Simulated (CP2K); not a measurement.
# C2H4BF3O (SMILES BOCC(F)(F)F) at AM1

Aim: the energy change on altering one bond length of C2H4BF3O at AM1, from 2 runs. 

The results are computed with CP2K 2026.2.

3 further runs of the same task are left out: 1 that didn't finish, 2 set aside as unsound or not needed.

**1. Starting point**

C2H4BF3O: 11 atoms, total charge 0, spin state singlet. As SMILES, `BOCC(F)(F)F`. The shape comes from a force field and isn't a relaxed structure. This is one conformer, not always the lowest.

Bond lengths: B1–O2 1.524 Å, O2–C3 1.413 Å, C3–C4 1.516 Å, C4–F5 1.329 Å, C4–F6 1.457 Å, C4–F7 1.361 Å, B1–H8 1.147 Å, B1–H9 1.148 Å, C3–H10 1.079 Å, C3–H11 1.138 Å. Some angles: B1–O2–C3 108.4°, O2–C3–C4 110.8°, C3–C4–F5 113.4°, C3–C4–F6 105.5°, C3–C4–F7 110.8°, F5–C4–F6 107.4°, F5–C4–F7 111.8°, F6–C4–F7 107.5°, O2–B1–H8 115.8°, O2–B1–H9 119.5°.

**2. Energy and gradient at AM1**

File molecule.xyz:

```xyz
11

B     -0.046700    -1.445700     1.574100
O     -0.326500    -0.071500     0.977300
C      0.102200    -0.074400    -0.369400
C     -0.020800     1.309500    -0.976700
F      0.600800     2.251200    -0.275400
F     -1.444300     1.619400    -0.956600
F      0.378200     1.302800    -2.278200
H     -0.896600    -2.211600     1.485800
H      0.921100    -1.618000     2.167000
H     -0.420400    -0.823400    -0.944300
H      1.218400    -0.295100    -0.383000
```

File qs.inp:

```
&global
  project qs
  run_type ENERGY_FORCE
  print_level MEDIUM
&end global

&force_eval
  method QUICKSTEP
  &dft
    &qs
      method AM1
      eps_default 1.0E-10
      &se
        &coulomb
          cutoff [angstrom] 50
          rc_range [angstrom] 0
        &end coulomb
        &exchange
          cutoff [angstrom] 50
          rc_range [angstrom] 0
        &end exchange
      &end se
    &end qs
    ! cluster boundary conditions
    &poisson
      periodic NONE
      poisson_solver ANALYTIC
    &end poisson
    &scf
      scf_guess ATOMIC
      eps_scf 1.0E-07
      max_scf 80
      &diagonalization
        algorithm STANDARD
      &end diagonalization
      &mixing
        method DIRECT_P_MIXING
        alpha 0.4
      &end mixing
    &end scf
    &print
      &moments
        periodic F
        reference COM
        max_moment 1
      &end moments
      &mo ON
        energies T
        occupation_numbers T
        ndigits 6
        &each
          qs_scf 0
        &end each
        add_last NUMERIC
      &end mo
      &hirshfeld OFF
      &end hirshfeld
    &end print
  &end dft
  ! atoms, cell and kinds
  &subsys
    ! vacuum box
    &cell
      abc 14.7 16.5 16.4
      periodic NONE
    &end cell
    &topology
      coord_file_name molecule.xyz
      coord_file_format XYZ
      &center_coordinates
      &end center_coordinates
    &end topology
  &end subsys
  ! extra output
  &print
    &forces ON
    &end forces
  &end print
&end force_eval
```

The run is started by

```sh
$ OMP_NUM_THREADS=1 cp2k.psmp -i qs.inp > qs.out 2>&1
```

What it wrote:

```text
CP2K| version string:                                       CP2K version 2026.2
[...]
 GLOBAL| Method name                                                        CP2K
[...]
 GLOBAL| Run type                                                   ENERGY_FORCE
[...]
                             - Atoms:                                         11
[...]
                             - Spherical basis functions:                     32
[...]
 Number of electrons:                                                         42
[...]
     1 P_Mix/Diag. 0.40E+00    0.0     0.79149467       -70.6647732467 -7.07E+01
[...]
    18 DIIS/Diag.  0.50E-07    0.0     0.00000007       -79.2618849250 -1.56E-13
  *** SCF run converged in    18 steps ***
  Core-core repulsion energy [eV]:                           4337.31107301639713
  Core Hamiltonian energy [eV]:                             -3555.08401626321711
  Two-electron integral energy [eV]:                        -5878.10526528108858
  Electronic energy [eV]:                                   -6494.13664890376094
  Total energy [eV]:                                        -2156.82557588736427
  Atomic reference energy [eV]:                              2148.68891244433325
  Heat of formation [kcal/mol]:                              -187.63593138644057
[...]
 SE_DIPOLE| Moment [Debye]         -1.45770423       3.17179056      -0.25657573
 SE_DIPOLE| Derivative [a.u.]       0.00000000       0.00000000       0.00000000
 ENERGY| Total FORCE_EVAL ( QS ) energy [hartree]            -79.261884924963113
 FORCES| Atomic forces [hartree/bohr]
 FORCES|   Atom     x               y               z               |f|
 FORCES|      1 -1.73347433E-02  6.11500266E-02 -2.11509584E-02   6.69864324E-02
 FORCES|      2  1.13415606E-02 -4.23037875E-02  1.26895230E-02   4.55989630E-02
 FORCES|      3  4.28231278E-02 -2.77388868E-02  3.53589122E-02   6.20767169E-02
 FORCES|      4 -1.07822228E-01 -1.44924554E-02 -5.84408475E-04   1.08793408E-01
 FORCES|      5  1.60364624E-02  3.82137023E-02  6.34619847E-03   4.19252836E-02
 FORCES|      6  7.07053944E-02  3.28832281E-03 -1.20704915E-02   7.18036394E-02
 FORCES|      7  5.87587430E-05  1.62597899E-02 -5.99833701E-03   1.73310203E-02
 FORCES|      8 -2.45087760E-02 -1.79512736E-02 -7.40453975E-03   3.12690827E-02
 FORCES|      9  2.78622082E-02  3.33287866E-03  1.12932564E-02   3.02481134E-02
 FORCES|     10 -1.69086530E-02 -1.61005061E-02 -1.70364334E-02   2.89027491E-02
 FORCES|     11 -2.25311204E-03 -3.65781084E-03 -1.44272155E-03   4.53183621E-03
 FORCES| Sum     2.47024623E-15  1.11022302E-15 -3.05311332E-16
 FORCES| Total atomic force                                       2.72542228E-15
[...]
```

Run time: 0.42 s. Hardware: 1 thread of Arm Neoverse N1, shared host; peak memory 0.14 GiB.

**3. The distorted shape, same level**

File molecule.xyz:

```xyz
11

B     -0.627409    -1.342315     1.218342
O     -0.907209     0.031885     0.621542
C     -0.478509     0.028985    -0.725158
C     -0.601509     1.412885    -1.332458
F      0.020091     2.354585    -0.631158
F     -2.025009     1.722785    -1.312358
F     -0.202509     1.406185    -2.633958
H     -1.477309    -2.108215     1.130042
H      0.921100    -1.618000     2.167000
H     -1.001109    -0.720015    -1.300058
H      0.637691    -0.191715    -0.738758
```

File run.inp:

```
&GLOBAL
   PROJECT run
   RUN_TYPE ENERGY_FORCE
   PRINT_LEVEL MEDIUM
&END GLOBAL

&FORCE_EVAL
   METHOD QUICKSTEP
   &DFT
      &QS
         METHOD AM1
         EPS_DEFAULT 1.0E-10
         &SE
            &COULOMB
               CUTOFF [angstrom] 50
               RC_RANGE [angstrom] 0
            &END COULOMB
            &EXCHANGE
               CUTOFF [angstrom] 50
               RC_RANGE [angstrom] 0
            &END EXCHANGE
         &END SE
      &END QS
      &POISSON
         PERIODIC NONE
         POISSON_SOLVER ANALYTIC
      &END POISSON
      &SCF
         SCF_GUESS ATOMIC
         EPS_SCF 1.0E-07
         MAX_SCF 80
         &DIAGONALIZATION
            ALGORITHM STANDARD
         &END DIAGONALIZATION
         &MIXING
            METHOD DIRECT_P_MIXING
            ALPHA 0.4
         &END MIXING
      &END SCF
      &PRINT
         &MOMENTS
            PERIODIC F
            REFERENCE COM
            MAX_MOMENT 1
         &END MOMENTS
         &MO ON
            ENERGIES T
            OCCUPATION_NUMBERS T
            NDIGITS 6
            &EACH
               QS_SCF 0
            &END EACH
            ADD_LAST NUMERIC
         &END MO
         &HIRSHFELD OFF
         &END HIRSHFELD
      &END PRINT
   &END DFT
   &SUBSYS
      &CELL
         ABC 14.9 16.5 16.8
         PERIODIC NONE
      &END CELL
      &TOPOLOGY
         COORD_FILE_NAME molecule.xyz
         COORD_FILE_FORMAT XYZ
         &CENTER_COORDINATES
         &END CENTER_COORDINATES
      &END TOPOLOGY
   &END SUBSYS
   &PRINT
      &FORCES ON
      &END FORCES
   &END PRINT
&END FORCE_EVAL
```

The run is started by

```sh
$ OMP_NUM_THREADS=1 cp2k.psmp run.inp > run.out
```

What it wrote:

```text
CP2K| version string:                                       CP2K version 2026.2
[...]
 GLOBAL| Method name                                                        CP2K
[...]
 GLOBAL| Run type                                                   ENERGY_FORCE
[...]
                             - Atoms:                                         11
[...]
                             - Spherical basis functions:                     32
[...]
 Number of electrons:                                                         42
[...]
     1 P_Mix/Diag. 0.40E+00    0.0     0.79182509       -70.7577736840 -7.08E+01
[...]
    17 DIIS/Diag.  0.68E-07    0.0     0.00000007       -79.1489311111 -9.95E-14
  *** SCF run converged in    17 steps ***
  Core-core repulsion energy [eV]:                           4312.19279069849836
  Core Hamiltonian energy [eV]:                             -3551.53175566237178
  Two-electron integral energy [eV]:                        -5828.82596267229837
  Electronic energy [eV]:                                   -6465.94473699852188
  Total energy [eV]:                                        -2153.75194630002306
  Atomic reference energy [eV]:                              2148.68891244433325
  Heat of formation [kcal/mol]:                              -116.75634365424621
[...]
 SE_DIPOLE| Moment [Debye]         -1.11110475       3.15330513      -0.08083748
 SE_DIPOLE| Derivative [a.u.]       0.00000000       0.00000000       0.00000000
 ENERGY| Total FORCE_EVAL ( QS ) energy [hartree]            -79.148931111090945
 FORCES| Atomic forces [hartree/bohr]
 FORCES|   Atom     x               y               z               |f|
 FORCES|      1  8.72155101E-02  5.41385921E-02  3.68224651E-02   1.09056986E-01
 FORCES|      2  1.55984726E-02 -4.84435329E-02  1.71384129E-02   5.37011491E-02
 FORCES|      3  4.36971163E-02 -2.70547398E-02  3.51931393E-02   6.22892765E-02
 FORCES|      4 -1.07501549E-01 -1.42684984E-02 -7.68922589E-04   1.08447057E-01
 FORCES|      5  1.59537725E-02  3.81211636E-02  6.32568832E-03   4.18062233E-02
 FORCES|      6  7.06113709E-02  3.23350971E-03 -1.20317693E-02   7.17020555E-02
 FORCES|      7  1.40141585E-06  1.62313692E-02 -5.96146457E-03   1.72915126E-02
 FORCES|      8 -2.02183463E-02 -2.19380574E-02 -2.40917117E-03   2.99309872E-02
 FORCES|      9 -8.61892568E-02  1.96419907E-02 -5.58207638E-02   1.04548331E-01
 FORCES|     10 -1.69403080E-02 -1.60602801E-02 -1.69595689E-02   2.88536586E-02
 FORCES|     11 -2.22818399E-03 -3.60151673E-03 -1.52804530E-03   4.50229376E-03
 FORCES| Sum    -7.49400542E-16 -9.43689571E-16  1.65145675E-15
 FORCES| Total atomic force                                       2.04437290E-15
[...]
```

Wall time 0.42 s (1 thread of Arm Neoverse N1, shared host); peak memory 0.14 GiB.

**4. Results**

Level: AM1.

| quantity | value |
| --- | --- |
| first shape: total energy | -79.26188 Eh |
| first shape: dipole moment | 3.50 D |
| first shape: HOMO energy | -11.05 eV |
| first shape: heat of formation at this unrelaxed shape | -187.6 kcal/mol |
| first shape: largest force on an atom | 5.594 eV/Å |
| distorted shape: total energy | -79.14893 Eh |
| distorted shape: dipole moment | 3.34 D |
| distorted shape: HOMO energy | -9.91 eV |
| distorted shape: heat of formation at this unrelaxed shape | -116.8 kcal/mol |
| distorted shape: largest force on an atom | 5.608 eV/Å |
| energy change with the B1–H9 bond stretched from 1.148 to 1.837 Å | 3.074 eV |

With the B1–H9 bond stretched from 1.148 to 1.837 Å the energy rises by 3.07 eV (71 kcal/mol). The first shape isn't relaxed at this level, so the change isn't measured from a minimum. The largest force (first shape) is 5.59 eV/Å: the shape isn't a stationary point for this species at this level.
